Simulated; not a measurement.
# Al2Si3: a trial structure relaxed

Where does Al2Si3 go from the start given, tetradymite type (R-3m, No. 166)?

Method: DFT PBE, scalar-relativistic, plane waves, PAW.

1 further run of the same task is left out (it didn't finish).

### Step 1. The starting structure

It takes space group R-3m (No. 166, trigonal). Conventional cell: a = 3.355 Å, b = 3.355 Å, c = 23.328 Å, α = 90.00°, β = 90.00°, γ = 120.00°. Al (site symmetry 3m) is surrounded by 6 Si at 2.35 to 2.48 Å. Si (site symmetry -3m) is surrounded by 6 Al at 2.48 Å. Si (site symmetry 3m) is surrounded by 3 Al at 2.35 Å.

As a file:

```xyz
5
Lattice="1.6775 0.9685 7.7761 -1.6775 0.9685 7.7761 0.0000 -1.9370 7.7761" Properties=species:S:1:pos:R:3 pbc="T T T"
Al    0.0000    0.0000    9.3314
Al    0.0000    0.0000   13.9971
Si    0.0000    0.0000    0.0000
Si    0.0000    0.0000    4.8873
Si    0.0000    0.0000   18.4411
```

### Step 2. A first look at the start

input.yaml

```yaml
crystal:
  lattice:
    - [1.6775163738, 0.96851453, 7.7761393223]
    - [-1.6775163738, 0.96851453, 7.7761393223]
    - [0.0, -1.93702906, 7.7761393223]
  atoms:
    - { symbol: Al, position: [0.4, 0.4, 0.4] }
    - { symbol: Al, position: [0.6, 0.6, 0.6] }
    - { symbol: Si, position: [0.0, 0.0, 0.0] }
    - { symbol: Si, position: [0.2095, 0.2095, 0.2095] }
    - { symbol: Si, position: [0.7905, 0.7905, 0.7905] }
basis:
  ecutwfc: 420
kpoints:
  mp_grid: { grid: [6, 6, 6] }
hamiltonian:
  xc: pbe
scf:
  occupations: { method: gaussian, width: 0.1 }
  lower_state_search: "off"
output:
  forces: true
  stress: true
  eigenvalues: true
```

The run is started by

```bash
dft run input.yaml --threads 1 --pin off --max-ram 2560MiB --backend cpu --events-out ev --progress --plain --runs-dir out
```

The program printed, cut to the lines that bear on the results:

```text
[...]
SCF converged after 6 iterations
Free energy (F): -2979.213947 eV
[...]
E sigma→0 (E₀):  -2979.210499 eV
Entropy (-TS):   -0.006897 eV (-1.379 meV/atom)
Fermi energy:    9.135227 eV
[...]
--- Forces (eV/Å), atoms counted from 1 ---
  atom   1  Al    -0.00000000    -0.00000000    -1.30628982
  atom   2  Al     0.00000000     0.00000000     1.30628982
  atom   3  Si     0.00000000     0.00000000    -0.00000000
  atom   4  Si    -0.00000000    -0.00000000    -3.66688943
  atom   5  Si     0.00000000     0.00000000     3.66688943
[...]
--- Stress (GPa, compression-positive) ---
       19.861435      -0.000000      -0.000000
       -0.000000      19.861435       0.000000
        0.000000       0.000000      19.888853
  P = ⅓ Tr σ = 19.8706 GPa (198.706 kbar)
--- Band table (eV; the first three rows and the last of 32) ---
  k-point 0: bands = ["-3.7850", "-1.5371", "-1.3384", "5.4854", "5.4868", "11.1768", "11.1768", "11.3515", "11.3515", "11.8443", "11.8443", "13.6589", "13.6589", "14.4117"]
[...]
```

Wall time 2.9 s (1 thread of Arm Neoverse V1, shared host); peak memory 0.32 GiB.

From the probe: pressure 19.9 GPa, largest force 3.67 eV/Å, gap on this mesh none (metal). Stress or forces are large, so a loose relaxation on a coarse mesh comes first.

### Step 3. Rough relaxation on the coarse mesh

Changes to input.yaml since step 2:

```diff
@@ -24 +24,6 @@
   eigenvalues: true
+relax:
+  adjacent_minimum: "off"
+  f_tol: 0.04
+  max_steps: 70
+  cell: { stress_tol: 0.4 }
```

The run is started by

```bash
dft run input.yaml --threads 1 --pin off --max-ram 2560MiB --backend cpu --events-out ev --progress --plain --runs-dir out
```

The program printed:

```text
Warning: RAYON_NUM_THREADS=1 ignored (pool sized by the plan → 1); use --threads N
basis.fft_grid_basis auto: the FFT boxes are laid along the combinations [[1, 0, -1], [0, 1, -1], [0, 0, 1]] of the cell's own vectors, 3.355, 3.355 and 8.014 Å long. The dense box has 24×24×54 points. Along the cell's own vectors, as sized, it would have 54×54×54, 5.06 times as many. Of the 12 symmetry operations that the crystal satisfies within crystal.symmetry.tolerance (time reversal apart; of a slab, those that keep its plane) the dense box along the cell's own vectors carries 12, and the one as laid loses 8 of those. basis.fft_grid_basis: typed keeps the cell's own vectors: state it where this run's energies or levels are differenced outside the engine with another run's, or held beside a run that keeps those vectors.
Engine: dft, aarch64-unknown-linux-gnu
Pseudopotentials: kind: paw
Pseudopotential: Al, paw, valence charge 3, recommended cutoff 420 eV (normal), Al.paw
Pseudopotential: Si, paw, valence charge 4, recommended cutoff 420 eV (normal), Si.paw
Functional definition: PBE
  parameter kappa = 0.804
  parameter beta = 0.06672455060314922
  exchange = pbe_x(kappa = kappa, mu = beta*pi^2/3)
  correlation = pbe_c(beta = beta)
Crystal: 5 atoms, lattice volume = 75.803 Å³
Basis set: ecut = 420 eV, 1537 PW (Γ), FFT grids on a1−a3, a2−a3, a3, exchange–correlation on 48×48×108 points (8 copies of the dense FFT grid, shifted against one another)
Bands: 14, of which v1, the nominal top of the filled ones, is band 9 counted from 1 (8 counted from 0)
Symmetry: 12 space group operations
Space group: R-3m (ITA 166), of the structure as read, at distance tolerance 4.2e-5 Å
k-points: 32 of 216
Non-local potential: Al, projectors of the file, l = 0: 2, l = 1: 2, l = 2: 1
Non-local potential: Si, projectors of the file, l = 0: 2, l = 1: 2, l = 2: 2
PAW form: soft (Blöchl's): semilocal exchange-correlation on the pseudo side does not see the compensation charge
PAW one-centre angular grid: Al, 110 points (default); XC on 64 Gauss nodes
PAW one-centre angular grid: Si, 110 points (default); XC on 64 Gauss nodes
Initial density: superposition of atomic densities (neutral atoms: chi_scale 0, normalization atom), corrected by the library's trained network
Initial wavefunctions: pseudopotential atomic-orbital guess
Functional: x = pbe(κ = 0.804, μ = 0.2195149727645171), c = pbe(β = 0.06672455060314922)
SCF iter   1: F=—  HF=-2979.214380 eV  |F-HF|=—  |Δ(HF+E_count)|=         —  Δρ=1.92e-3  dr2=6.43e-3  ethr=1.77e-3  ⟨swp⟩=7.0  Hψ=3124  notcnv=0
preconditioner: auto → none  [metal: Δε(μ)=0.032 eV  Ē_g=7.456 eV  σ=0.100 eV  W_gap=0.18  n_scr=4 (ndim 8)  ℏωp=18.1 eV  f_vac=0.000  D(μ)=1.38/eV (n_scr^D=4)  sad-step TF]
SCF iter   2: F=—  HF=-2979.214315 eV  |F-HF|=—  |Δ(HF+E_count)|=   6.47e-5  Δρ=1.19e-3  dr2=3.09e-3  ethr=3.57e-5  ⟨swp⟩=1.3  Hψ=763  notcnv=0
SCF iter   3: F=—  HF=-2979.214042 eV  |F-HF|=—  |Δ(HF+E_count)|=   2.74e-4  Δρ=3.32e-4  dr2=6.15e-4  ethr=1.72e-5  ⟨swp⟩=2.2  Hψ=538  notcnv=0
SCF iter   4: F=—  HF=-2979.213942 eV  |F-HF|=—  |Δ(HF+E_count)|=   9.92e-5  Δρ=1.12e-4  dr2=4.22e-5  ethr=3.42e-6  ⟨swp⟩=2.2  Hψ=551  notcnv=0
SCF iter   5: F=—  HF=-2979.213947 eV  |F-HF|=—  |Δ(HF+E_count)|=   5.13e-6  Δρ=3.82e-5  dr2=1.52e-6  ethr=2.35e-7  ⟨swp⟩=1.9  Hψ=570  notcnv=0
SCF iter   6: F=-2979.213947 eV  HF=-2979.213947 eV  |F-HF|=1.08e-8  |Δ(HF+E_count)|=   4.34e-9  Δρ=9.76e-6  dr2=7.09e-8  ethr=5.56e-10  ⟨swp⟩=5.1  Hψ=2235  notcnv=0
SCF 1 converged in 6 iterations: F = -2979.213947 eV  dr2 = 7.09e-8
relax step   1: F+E_penalty+E_count = -2979.21394740 eV  Δ(F+E_penalty+E_count) = +0.000e0 eV  max|allowed force component| = 3.667e0 eV/Å  Δτ_max = 0.0000 Å  P = +19.871 GPa  Ω = 75.803 Å³  (6 SCF iters, dr2 threshold 1.00e-7 eV, accepted)
Crystal: 5 atoms, lattice volume = 80.677 Å³
Basis set: ecut = 420 eV, 1581 PW (Γ), FFT grids on a1−a3, a2−a3, a3, exchange–correlation on 48×48×108 points (8 copies of the dense FFT grid, shifted against one another)
Initial density: handed on by an earlier stage of this run
Initial wavefunctions: those handed on with the density
SCF iter   1: F=—  HF=-2980.678661 eV  |F-HF|=—  |Δ(HF+E_count)|=         —  Δρ=1.52e-2  dr2=1.06e0  ethr=3.10e-3  ⟨swp⟩=6.8  Hψ=2926  notcnv=0
preconditioner: auto → none  [metal: Δε(μ)=0.010 eV  Ē_g=7.287 eV  σ=0.100 eV  W_gap=0.05  n_scr=4 (ndim 8)  ℏωp=17.5 eV  f_vac=0.000  D(μ)=2.91/eV (n_scr^D=30)]
SCF iter   2: F=—  HF=-2980.544030 eV  |F-HF|=—  |Δ(HF+E_count)|=   1.35e-1  Δρ=5.32e-3  dr2=9.02e-2  ethr=3.10e-3  ⟨swp⟩=2.8  Hψ=903  notcnv=0  defer=24
SCF iter   3: F=—  HF=-2980.530622 eV  |F-HF|=—  |Δ(HF+E_count)|=   1.34e-2  Δρ=2.57e-3  dr2=7.49e-3  ethr=5.01e-4  ⟨swp⟩=2.5  Hψ=593  notcnv=0  defer=24
SCF iter   4: F=—  HF=-2980.529691 eV  |F-HF|=—  |Δ(HF+E_count)|=   9.31e-4  Δρ=8.10e-4  dr2=7.22e-4  ethr=4.16e-5  ⟨swp⟩=1.5  Hψ=506  notcnv=0  defer=24
SCF iter   5: F=—  HF=-2980.529577 eV  |F-HF|=—  |Δ(HF+E_count)|=   1.14e-4  Δρ=1.92e-4  dr2=5.17e-5  ethr=4.01e-6  ⟨swp⟩=2.5  Hψ=672  notcnv=0  defer=24
SCF iter   6: F=—  HF=-2980.529563 eV  |F-HF|=—  |Δ(HF+E_count)|=   1.38e-5  Δρ=2.66e-5  dr2=2.02e-6  ethr=2.87e-7  ⟨swp⟩=2.3  Hψ=618  notcnv=0  defer=24
SCF iter   7: F=-2980.529563 eV  HF=-2980.529563 eV  |F-HF|=3.30e-9  |Δ(HF+E_count)|=   4.71e-8  Δρ=3.48e-6  dr2=6.05e-9  ethr=2.78e-9  ⟨swp⟩=7.3  Hψ=2335  notcnv=0
SCF 2 converged in 7 iterations: F = -2980.529563 eV  dr2 = 6.05e-9
relax step   2: F+E_penalty+E_count = -2980.52956306 eV  Δ(F+E_penalty+E_count) = -1.316e0 eV  max|allowed force component| = 1.759e0 eV/Å  Δτ_max = 0.1967 Å  P = +7.989 GPa  Ω = 80.677 Å³  energy of the carried Pulay correction = -1.325e-3 eV  (7 SCF iters, dr2 threshold 5.00e-7 eV, accepted)
Crystal: 5 atoms, lattice volume = 83.521 Å³
Basis set: ecut = 420 eV, 1617 PW (Γ), FFT grids on a1−a3, a2−a3, a3, exchange–correlation on 48×48×108 points (8 copies of the dense FFT grid, shifted against one another)
SCF iter   1: F=—  HF=-2981.118673 eV  |F-HF|=—  |Δ(HF+E_count)|=         —  Δρ=1.47e-2  dr2=9.19e-1  ethr=3.10e-3  ⟨swp⟩=7.1  Hψ=2868  notcnv=0
preconditioner: auto → none  [metal: Δε(μ)=0.039 eV  Ē_g=7.276 eV  σ=0.100 eV  W_gap=0.21  n_scr=4 (ndim 8)  ℏωp=17.2 eV  f_vac=0.000  D(μ)=1.73/eV (n_scr^D=4)]
SCF iter   2: F=—  HF=-2981.046832 eV  |F-HF|=—  |Δ(HF+E_count)|=   7.18e-2  Δρ=7.29e-3  dr2=5.24e-1  ethr=3.10e-3  ⟨swp⟩=2.7  Hψ=893  notcnv=0  defer=26
SCF iter   3: F=—  HF=-2980.996271 eV  |F-HF|=—  |Δ(HF+E_count)|=   5.06e-2  Δρ=2.74e-3  dr2=1.16e-2  ethr=2.91e-3  ⟨swp⟩=1.0  Hψ=423  notcnv=0  defer=26
SCF iter   4: F=—  HF=-2980.995060 eV  |F-HF|=—  |Δ(HF+E_count)|=   1.21e-3  Δρ=1.21e-3  dr2=7.49e-4  ethr=6.47e-5  ⟨swp⟩=1.5  Hψ=685  notcnv=0  defer=22
SCF iter   5: F=—  HF=-2980.995102 eV  |F-HF|=—  |Δ(HF+E_count)|=   4.17e-5  Δρ=2.75e-4  dr2=4.19e-4  ethr=4.16e-6  ⟨swp⟩=2.5  Hψ=646  notcnv=0  defer=22
SCF iter   6: F=—  HF=-2980.995028 eV  |F-HF|=—  |Δ(HF+E_count)|=   7.37e-5  Δρ=1.41e-4  dr2=1.87e-4  ethr=2.33e-6  ⟨swp⟩=1.5  Hψ=493  notcnv=0  defer=22
SCF iter   7: F=—  HF=-2980.995018 eV  |F-HF|=—  |Δ(HF+E_count)|=   1.07e-5  Δρ=4.86e-5  dr2=2.25e-5  ethr=1.04e-6  ⟨swp⟩=1.0  Hψ=426  notcnv=0  defer=22
SCF iter   8: F=-2980.995016 eV  HF=-2980.995016 eV  |F-HF|=4.21e-8  |Δ(HF+E_count)|=   1.67e-6  Δρ=3.51e-6  dr2=4.95e-8  ethr=2.78e-9  ⟨swp⟩=5.9  Hψ=2159  notcnv=0
SCF 3 converged in 8 iterations: F = -2980.995016 eV  dr2 = 4.95e-8
relax step   3: F+E_penalty+E_count = -2980.99501590 eV  Δ(F+E_penalty+E_count) = -4.655e-1 eV  max|allowed force component| = 2.003e-1 eV/Å  Δτ_max = 0.1588 Å  P = +3.447 GPa  Ω = 83.521 Å³  energy of the carried Pulay correction = -2.061e-3 eV  (8 SCF iters, dr2 threshold 5.00e-7 eV, accepted)
[... from here on, the SCF cycles and remarks between the steps are left out ...]
relax step   4: F+E_penalty+E_count = -2981.05602585 eV  Δ(F+E_penalty+E_count) = -6.101e-2 eV  max|allowed force component| = 1.956e-1 eV/Å  Δτ_max = 0.0227 Å  P = -1.402 GPa  Ω = 86.655 Å³  energy of the carried Pulay correction = -2.843e-3 eV  (6 SCF iters, dr2 threshold 5.00e-7 eV, accepted)
relax step   5: F+E_penalty+E_count = -2981.06354262 eV  Δ(F+E_penalty+E_count) = -7.517e-3 eV  max|allowed force component| = 1.348e-1 eV/Å  Δτ_max = 0.0201 Å  P = -0.281 GPa  Ω = 85.707 Å³  energy of the carried Pulay correction = -2.610e-3 eV  (6 SCF iters, dr2 threshold 5.00e-7 eV, accepted)
relax step   6: F+E_penalty+E_count = -2981.06827436 eV  Δ(F+E_penalty+E_count) = -4.732e-3 eV  max|allowed force component| = 8.516e-2 eV/Å  Δτ_max = 0.0026 Å  P = -0.193 GPa  Ω = 85.259 Å³  energy of the carried Pulay correction = -2.499e-3 eV  (6 SCF iters, dr2 threshold 5.00e-7 eV, accepted)
relax step   7: F+E_penalty+E_count = -2980.94718493 eV  Δ(F+E_penalty+E_count) = +1.211e-1 eV  max|allowed force component| = 2.943e-1 eV/Å  Δτ_max = 0.0390 Å  P = +0.851 GPa  Ω = 82.276 Å³  energy of the carried Pulay correction = -1.743e-3 eV  (6 SCF iters, dr2 threshold 4.53e-7 eV, rejected (line search))
relax step   8: F+E_penalty+E_count = -2981.07192655 eV  Δ(F+E_penalty+E_count) = -3.652e-3 eV  max|allowed force component| = 6.210e-2 eV/Å  Δτ_max = 0.0100 Å  P = -0.063 GPa  Ω = 84.836 Å³  energy of the carried Pulay correction = -2.393e-3 eV  (7 SCF iters, accepted)
relax step   9: F+E_penalty+E_count = -2981.07246443 eV  Δ(F+E_penalty+E_count) = -5.379e-4 eV  max|allowed force component| = 4.504e-2 eV/Å  Δτ_max = 0.0064 Å  P = +0.114 GPa  Ω = 84.334 Å³  energy of the carried Pulay correction = -2.267e-3 eV  (6 SCF iters, dr2 threshold 2.41e-7 eV, accepted)
relax step  10: F+E_penalty+E_count = -2981.07356352 eV  Δ(F+E_penalty+E_count) = -1.099e-3 eV  max|allowed force component| = 1.812e-2 eV/Å  Δτ_max = 0.0031 Å  P = +0.052 GPa  Ω = 84.608 Å³  energy of the carried Pulay correction = -2.336e-3 eV  (6 SCF iters, dr2 threshold 5.00e-7 eV, accepted)
Basis set: ecut = 420 eV, 1667 PW (Γ), FFT grids on a1−a3, a2−a3, a3, exchange–correlation on 48×48×120 points (8 copies of the dense FFT grid, shifted against one another)
Initial wavefunctions: pseudopotential atomic-orbital guess (no wavefunctions were taken with the density)
iter 1 solved again at ethr=3.18e-7 eV; its pass at ethr=3.10e-3 eV (dr2=5.73e-5 eV) is discarded
SCF iter   1: F=—  HF=-2981.081338 eV  |F-HF|=—  |Δ(HF+E_count)|=         —  Δρ=1.86e-4  dr2=2.94e-6  ethr=3.18e-7  ⟨swp⟩=3.1  Hψ=4312  notcnv=0
preconditioner: auto → none  [insulator: Δε(μ)=0.153 eV  Ē_g=7.180 eV  σ=0.100 eV  W_gap=0.55  n_scr=4 (ndim 8)  ℏωp=17.1 eV  f_vac=0.000  D(μ)=1.26/eV (n_scr^D=4)  ε∞_Penn≈6.7]
SCF iter   2: F=—  HF=-2981.081357 eV  |F-HF|=—  |Δ(HF+E_count)|=   1.93e-5  Δρ=9.48e-5  dr2=7.38e-7  ethr=1.64e-8  ⟨swp⟩=2.8  Hψ=742  notcnv=0
SCF iter   3: F=—  HF=-2981.081367 eV  |F-HF|=—  |Δ(HF+E_count)|=   9.79e-6  Δρ=6.33e-6  dr2=7.42e-8  ethr=4.10e-9  ⟨swp⟩=2.0  Hψ=716  notcnv=0
iter 4 did not close the SCF: its close was put off for the readings that it lacked (scf_convergence_deferred on its scf_iter line)
SCF iter   4: F=-2981.081367 eV  HF=-2981.081367 eV  |F-HF|=5.93e-10  |Δ(HF+E_count)|=   3.52e-9  Δρ=1.67e-6  dr2=2.84e-9  ethr=4.12e-10  ⟨swp⟩=2.4  Hψ=631  notcnv=0
iter 5 did not close the SCF: its close was put off for the readings that it lacked (scf_convergence_deferred on its scf_iter line)
SCF iter   5: F=-2981.081367 eV  HF=-2981.081367 eV  |F-HF|=1.32e-9  |Δ(HF+E_count)|=  9.61e-10  Δρ=5.05e-7  dr2=1.49e-9  ethr=1.58e-11  ⟨swp⟩=2.3  Hψ=621  notcnv=0
SCF iter   6: F=-2981.081367 eV  HF=-2981.081367 eV  |F-HF|=2.73e-12  |Δ(HF+E_count)|=  1.37e-10  Δρ=1.13e-7  dr2=1.21e-11  ethr=8.28e-12  ⟨swp⟩=2.9  Hψ=1461  notcnv=0
SCF 11 converged in 6 iterations: F = -2981.081367 eV  dr2 = 1.21e-11
relax step  11: F+E_penalty+E_count = -2981.08136698 eV  Δ(F+E_penalty+E_count) = -7.803e-3 eV  max|allowed force component| = 1.702e-2 eV/Å  Δτ_max = 0.0000 Å  P = +0.151 GPa  Ω = 84.608 Å³  stress off target by 3.88e-1 GPa  SCF on the basis re-selected at this cell (its energy is not comparable with the rows above)  (6 SCF iters)
basis re-selected at this cell: Δ(F+E_penalty+E_count) = -7.803e-3 eV, ΔP = +0.099 GPa vs the last step (what re-selecting the basis moved, of the pressure what is left beyond the Pulay correction that the steps carried, after the strain that the cell walked since its last selection, with what the two solves' SCF thresholds leave and, on support functions, any second-order correction that the steps lacked; it is no measure of the basis error at this ecutwfc). The dense FFT grid was sized anew with the basis: this SCF ran on 24×24×60 points, the steps before it on 24×24×54, so part of this shift can come from that change (see relax.cell in the input reference). This SCF's stress stands 3.88e-1 GPa from its target on what of the cell is left free (relax.cell.stress_tol is 4.00e-1 GPa) and its largest allowed force component is 1.70e-2 eV/Å (relax.f_tol is 4.00e-2 eV/Å): within both
SCF converged after 6 iterations
Free energy (F): -2981.081367 eV
Harris-Foulkes:  -2981.081367 eV  (|F-HF|=2.73e-12)
Internal energy: -2981.075053 eV  (E = F + TS)
E sigma→0 (E₀):  -2981.078210 eV
Entropy (-TS):   -0.006314 eV (-1.263 meV/atom)
Fermi energy:    8.059280 eV
--- Per-component energies (eV) ---
  E_band       = 56.086287
  E_kinetic    = 164.985148
  E_local      = -29.031151  (includes V_loc(G=0)·N_el)
  E_nonlocal   = 98.166302
  E_hartree    = 17.006990
  E_xc         = -245.159329
  E_vxc        = -198.334620  (∫ρ·V_xc dr)
  E_paw        = -2471.898614  (= ΣΔE_a)
  E_vpaw       = -13.713406  (= ΣTr[D̂ρ^β])
  E_aug_tail   = 0.000015  (compensation charges beyond the density's cutoff)
  E_ewald      = -515.144413
  E_smearing   = -0.006314  (= −TS)
  E_closure    = -0.000000  (closes the sum)
  Σ components = -2981.081367   (vs F -2981.081367, Δ=0.00e0)
--- Forces (eV/Å), atoms counted from 1 ---
  atom   1  Al     0.00000000     0.00000000     0.01702011
  atom   2  Al    -0.00000000    -0.00000000    -0.01702011
  atom   3  Si     0.00000000     0.00000000     0.00000000
  atom   4  Si     0.00000000     0.00000000    -0.00241660
  atom   5  Si    -0.00000000    -0.00000000     0.00241660
  max |Σ_I F_I| component: 4.05e-18 eV/Å
--- Stress (GPa, compression-positive) ---
        0.033219      -0.000000       0.000000
       -0.000000       0.033219      -0.000000
        0.000000      -0.000000       0.387765
  P = ⅓ Tr σ = 0.1514 GPa (1.514 kbar)
--- Band table (eV; the first three rows and the last of 32) ---
  k-point 0: bands = ["-4.4959", "-2.8030", "-1.4710", "3.2967", "3.4486", "9.9579", "9.9579", "11.2019", "11.2019", "11.8859", "11.8859", "12.1173", "12.5584", "13.4819"]
  k-point 1: bands = ["-4.0250", "-2.3663", "-0.9697", "3.3983", "4.1811", "6.9700", "8.3038", "8.7630", "9.9837", "10.0525", "11.6137", "11.9745", "12.2248", "12.6016"]
  k-point 2: bands = ["-2.6343", "-1.0850", "0.4849", "2.9129", "4.3151", "4.8888", "5.5176", "6.6842", "7.6017", "8.8547", "9.3080", "9.9942", "11.0497", "11.6214"]
  k-point 31: bands = ["-4.3769", "-3.3158", "-0.0372", "0.5895", "6.3178", "8.7775", "9.9466", "9.9466", "11.2507", "11.2507", "11.7986", "11.7986", "14.0163", "14.2892"]
--- Relaxed structure (10 steps of the walk, 9 accepted, 1 SCFs on fresh bases) ---
  F+E_penalty+E_count = -2981.08136698 eV   max|allowed force component| = 1.702e-2 eV/Å   (the final SCF, on the basis selected at the relaxed cell)
  cell:  # Å, volume = 84.6080 Å³
    - [1.672163823016969, 0.9654242333480014, 8.735009819692712]
    - [-1.672163823016969, 0.9654242333480014, 8.735009819692712]
    - [2.7669459064884575e-34, -1.9308484666960017, 8.735009819692712]
  atoms:
    - { symbol: Al, position: [0.4024615066157546, 0.4024615066157546, 0.4024615066157546] }
    - { symbol: Al, position: [0.5975384933842455, 0.5975384933842455, 0.5975384933842455] }
    - { symbol: Si, position: [1.7103020017935824e-19, 1.7103020017935896e-19, 1.710302001793584e-19] }
    - { symbol: Si, position: [0.19458297120598156, 0.19458297120598156, 0.19458297120598156] }
    - { symbol: Si, position: [0.8054170287940184, 0.8054170287940184, 0.8054170287940184] }
```

Wall time 28 s (1 thread of Arm Neoverse V1, shared host); peak memory 0.34 GiB.

Step by step:

| step | energy from step 1 (eV/cell) | largest force component (eV/Å) | pressure (GPa) | volume (Å³) |
| --- | --- | --- | --- | --- |
| 1 | 0.0000 | 3.6669 | 19.87 | 75.80 |
| 2 | -1.3156 | 1.7591 | 7.99 | 80.68 |
| 3 | -1.7811 | 0.2003 | 3.45 | 83.52 |
| 4 | -1.8421 | 0.1956 | -1.40 | 86.66 |
| 5 | -1.8496 | 0.1348 | -0.28 | 85.71 |
| 6 | -1.8543 | 0.0852 | -0.19 | 85.26 |
| 7 | -1.7332 | 0.2943 | 0.85 | 82.28 |
| 8 | -1.8580 | 0.0621 | -0.06 | 84.84 |
| 9 | -1.8585 | 0.0450 | 0.11 | 84.33 |
| 10 | -1.8596 | 0.0181 | 0.05 | 84.61 |
| 11 | -1.8674 | 0.0170 | 0.15 | 84.61 |

Step 1 is the start. Step 11 repeats the geometry before it on a plane-wave basis chosen anew for that cell, so its energy need not be comparable with the rows above. Step 7 was tried and not accepted.

Lengths and angles in the start's conventional setting:

|  | before | after | change |
| --- | --- | --- | --- |
| a (Å) | 3.355 | 3.344 | -0.3 % |
| b (Å) | 3.355 | 3.344 | -0.3 % |
| c (Å) | 23.328 | 26.205 | +12.3 % |
| volume (Å³/atom) | 15.16 | 16.92 | +11.6 % |
| shortest distance (Å) | 2.352 | 2.423 | +3.0 % |
| space group (0.01 Å) | R-3m | R-3m | same |

The run keeps the 12 symmetry operations of the start, so it could not have lowered the symmetry.

(Continued in part 2 of 2.)
